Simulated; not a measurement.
# SnI3 on several prototypes: ranking of structure types by relaxed energy from a Python script

A script is to give a ranking of structure types by relaxed energy; the system is SnI3 on several prototypes.

Computed with an electronic-structure code through its Python package. Level of theory: DFT LDA, plane waves, PAW.

## Step 1: The structure

SnI3 Fm-3m: The structure is cubic, space group Fm-3m (No. 225). Conventional cell: a = 9.550 Å, b = 9.550 Å, c = 9.550 Å, α = 90.00°, β = 90.00°, γ = 90.00°. Sn (site symmetry m-3m) has 8 I at 4.14 Å as nearest neighbours. I (site symmetry m-3m) has 8 I at 4.14 Å as nearest neighbours. I (site symmetry -43m) has 4 Sn at 4.14 Å and 4 I at 4.14 Å as nearest neighbours.

SnI3 Pm-3m: It takes space group Pm-3m (No. 221, cubic). Conventional cell: a = 6.560 Å, b = 6.560 Å, c = 6.560 Å, α = 90.00°, β = 90.00°, γ = 90.00°. Around Sn (site symmetry m-3m) lie 6 I at 3.28 Å. I (site symmetry 4/mmm) has 2 Sn at 3.28 Å as nearest neighbours.

No structure file is read: the coordinates are typed or built in the script.

## Step 2: The script

The input, prototypes_sni3.py:

```python
"""SnI3 on common prototypes, each relaxed."""

import dft
import numpy as np
import spglib
from tabulate import tabulate


def fe3al(A, B, a):
    return (
        dft.Lattice.fcc(a)
        .space_group(225)
        .atom(A, (0, 0, 0))
        .atom(B, (0.5, 0.5, 0.5))
        .atom(B, (0.25, 0.25, 0.25))
        .primitive()
    )


def reo3(A, B, a):
    return (
        dft.Lattice.cubic(a)
        .space_group(221)
        .atom(A, (0, 0, 0))
        .atom(B, (0.5, 0, 0))
    )


def cu3au(first, second, a):
    return (
        dft.Lattice.cubic(a)
        .space_group(221)
        .atom(first, (0, 0, 0))
        .atom(second, (0, 0.5, 0.5))
    )


def ground_state(name, crystal):
    calc = (
        crystal.calculation()
        .eigensolver("davidson", full_accuracy=True)
        .mixing("anderson")
        .functional("LDA")
        .scf(tolerance=1e-06, extra_bands=12)
        .basis(520)
        .kpoints(spacing=0.3)  # the mesh must be finer for metals
        .occupations("fermi_dirac", width=0.05)
        .stress()  # positive in compression
        .band_table()  # levels at the mesh points
    )
    calc = calc.relax(force_tolerance=0.03, max_steps=60, cell=True)
    return calc.run(threads=1, pin="off")


def pressure_gpa(outcome):
    return float(np.trace(outcome.report["stress_gpa"]) / 3)


def space_group(outcome):
    sites = outcome.report["lattice"]["sites"]
    kinds = sorted({site["symbol"] for site in sites})
    cell = (outcome.lattice.cell_ang, [site["position_frac"] for site in sites], [kinds.index(site["symbol"]) for site in sites])
    return spglib.get_spacegroup(cell, symprec=0.01)


def main() -> None:
    # starting lattice constants are rough guesses; the relaxation finds the rest
    phases = {}
    phases["Fe3Al"] = fe3al("Sn", "I", 9.55)
    phases["ReO3"] = reo3("Sn", "I", 6.56)
    phases["Cu3Au"] = cu3au("Sn", "I", 6.02)

    done = {}
    for name, crystal in phases.items():
        try:
            done[name] = ground_state(name, crystal)
        except dft.NonConvergedError as error:
            print(name, "did not converge:", str(error)[:120])

    energy = {name: o.report["energy_sigma0_ev"] / len(o.lattice.sites) for name, o in done.items()}
    lowest = min(energy.values())
    rows = [(name, len(o.lattice.sites), 1000 * (energy[name] - lowest), pressure_gpa(o), space_group(o)) for name, o in done.items()]
    rows.sort(key=lambda row: row[2])
    print(tabulate(rows, headers=["phase", "atoms", "dE (meV/atom)", "P (GPa)", "space group"], floatfmt=".4f", tablefmt="rst"))
    print("lowest in energy:", rows[0][0])


if __name__ == "__main__":
    main()
```

## Step 3: The calls as engine input

The package turns the script's settings into the engine's input (first run):

```yaml
crystal:
  lattice:
    bravais: fcc
    a: 9.55
  space_group: 225
  atoms:
    - { symbol: Sn, position: [0.0, 0.0, 0.0] }
    - { symbol: I, position: [0.5, 0.5, 0.5] }
    - { symbol: I, position: [0.25, 0.25, 0.25] }
  reduce_to_primitive: true
basis:
  ecutwfc: 520.0
kpoints:
  mp_grid:
    kspacing: 0.3
hamiltonian:
  xc: lda
scf:
  n_extra_bands: 12
  convergence:
    dr2_threshold: 1.0e-06
  mixing:
    algorithm: anderson
  occupations:
    method: fermi_dirac
    width: 0.05
  eigensolver:
    kind: davidson
    full_accuracy: true
relax:
  f_tol: 0.03
  max_steps: 60
  cell: {}
output:
  stress: true
  eigenvalues: true
```

## Step 4: The run

Run with:

```
$ python prototypes_sni3.py
```

What it wrote:

```text
DeckWarning: scf.convergence.dr2_threshold = 1e-6 eV is looser than this run's default, which is 1e-7 eV or tighter. The error in the forces grows as the threshold's square root, so leave the key out unless less accurate forces are enough
DeckWarning: relax.cell: scf.convergence.dr2_threshold = 1e-6 eV is looser than the 4e-10 eV advised for a relaxation that steers and ends on the stress (1e-10 eV for each atom of the cell: 4). What an SCF threshold leaves in a stress goes as its square root, [...]
=======  =======  ===============  =========  =============
phase      atoms    dE (meV/atom)    P (GPa)  space group
=======  =======  ===============  =========  =============
ReO3           4           0.0000     0.0130  Pm-3m (221)
Fe3Al          4         135.3064    -0.0057  Fm-3m (225)
Cu3Au          4         242.8077    -0.0237  Pm-3m (221)
=======  =======  ===============  =========  =============
lowest in energy: ReO3
```

(Warnings from the package without file and line, shortened.)

Run time: 4.9 min. Hardware: 1 thread of Arm Neoverse V2, shared host; peak memory 0.59 GiB.

## Step 5: What changed from run to run

The engine's inputs for the other runs:

Run 2, against run 1:

```diff
@@ -3,3 +3,3 @@
-    bravais: fcc
-    a: 9.55
-  space_group: 225
+    bravais: cubic
+    a: 6.56
+  space_group: 221
@@ -8,3 +8 @@
-    - { symbol: I, position: [0.5, 0.5, 0.5] }
-    - { symbol: I, position: [0.25, 0.25, 0.25] }
-  reduce_to_primitive: true
+    - { symbol: I, position: [0.5, 0.0, 0.0] }
```

Run 3, against run 1:

```diff
@@ -3,3 +3,3 @@
-    bravais: fcc
-    a: 9.55
-  space_group: 225
+    bravais: cubic
+    a: 6.02
+  space_group: 221
@@ -8,3 +8 @@
-    - { symbol: I, position: [0.5, 0.5, 0.5] }
-    - { symbol: I, position: [0.25, 0.25, 0.25] }
-  reduce_to_primitive: true
+    - { symbol: I, position: [0.0, 0.5, 0.5] }
```

## Step 6: The runs side by side

One row for each of the 3 runs:

```
run  space group at the end  energy from run 2 (meV/atom)  final volume (Å³/atom)  pressure (GPa)  SCF cycles in all  CPU time (s)
  1                   Fm-3m                        135.31                   30.87           -0.01                 53            92
  2                   Pm-3m                          0.00                   49.47            0.01                 34            99
  3                   Pm-3m                        242.81                   31.31           -0.02                 51           100
```

Energies are extrapolated to zero smearing width, as in the script. 

## Step 7: The relaxation of run 1, step by step

Step by step:

| step | E - E(step 1) (eV/cell) | largest force component (eV/Å) | pressure (GPa) | volume (Å³) |
| --- | --- | --- | --- | --- |
| 1 | 0.0000 | 0.0000 | -5.31 | 217.75 |
| 2 | -1.0632 | 0.0000 | -5.74 | 187.17 |
| 3 | -2.0242 | 0.0000 | -5.29 | 159.83 |
| 4 | -2.6875 | 0.0000 | -2.84 | 135.29 |
| 5 | -2.7211 | 0.0000 | 3.30 | 115.02 |
| 6 | -2.7997 | 0.0000 | -0.49 | 125.10 |
| 7 | -2.8022 | 0.0000 | -0.07 | 123.70 |
| 8 | -2.8023 | 0.0000 | 0.00 | 123.49 |
| 9 | -2.8013 | 0.0000 | -0.01 | 123.49 |

Step 1 is the start. Step 9 repeats the geometry before it on a plane-wave basis chosen anew for that cell, so its energy need not be comparable with the rows above.

Lengths and angles in the start's conventional setting:

|  | before | after | change |
| --- | --- | --- | --- |
| a (Å) | 9.550 | 7.905 | -17.2 % |
| b (Å) | 9.550 | 7.905 | -17.2 % |
| c (Å) | 9.550 | 7.905 | -17.2 % |
| volume (Å³/atom) | 54.44 | 30.87 | -43.3 % |
| shortest distance (Å) | 4.135 | 3.423 | -17.2 % |
| space group (0.01 Å) | Fm-3m | Fm-3m | same |

The run keeps the 48 symmetry operations of the start, so it could not have lowered the symmetry.

## Step 8: How the relaxation of run 3 went

Relaxation path:

| step | E - E(step 1) (eV/cell) | largest force component (eV/Å) | pressure (GPa) | volume (Å³) |
| --- | --- | --- | --- | --- |
| 1 | 0.0000 | 0.0000 | -5.15 | 218.17 |
| 2 | -1.0143 | 0.0000 | -5.50 | 187.90 |
| 3 | -1.9293 | 0.0000 | -4.96 | 160.47 |
| 4 | -2.5363 | 0.0000 | -2.42 | 135.85 |
| 5 | -2.5816 | 0.0000 | 2.15 | 118.58 |
| 6 | -2.6227 | 0.0000 | -0.27 | 126.13 |
| 7 | -2.6235 | 0.0000 | -0.02 | 125.23 |
| 8 | -2.6225 | 0.0000 | -0.02 | 125.23 |

Step 1 is the start. Step 8 repeats the geometry before it on a plane-wave basis chosen anew for that cell, so its energy need not be comparable with the rows above.

|  | before | after | change |
| --- | --- | --- | --- |
| a (Å) | 6.020 | 5.003 | -16.9 % |
| b (Å) | 6.020 | 5.003 | -16.9 % |
| c (Å) | 6.020 | 5.003 | -16.9 % |
| volume (Å³/atom) | 54.54 | 31.31 | -42.6 % |
| shortest distance (Å) | 4.257 | 3.538 | -16.9 % |
| space group (0.01 Å) | Pm-3m | Pm-3m | same |

The run keeps the 48 symmetry operations of the start, so it could not have lowered the symmetry.

## Step 9: What came out

| quantity | value |
| --- | --- |
| runs compared | 3 |
| lowest | run 2 (Pm-3m) |
| next above it by | 135.3 meV/atom |

What this shows: Of those tried, run 2 (Pm-3m) is lowest; run 1 (Fm-3m) lies 135.3 meV/atom above it. In run 1, the volume shrank by 43.3 % over 7 moves, and the space group stayed Fm-3m. In run 3, the volume shrank by 42.6 % over 6 moves, and the space group stayed Pm-3m. Reading the output:
- A cell here holds an odd number of electrons and is run without spin, so a magnetic state may lie lower.
- For the metals among these cells the mesh is coarse, so their volumes and pressures are rough.
- The cells are built on prototypes, so they need not be phases found in nature. Rows bear the name of their start, and a relaxation keeps or raises the symmetry. Differences under about 40 meV an atom lie within the error of mesh and functional.
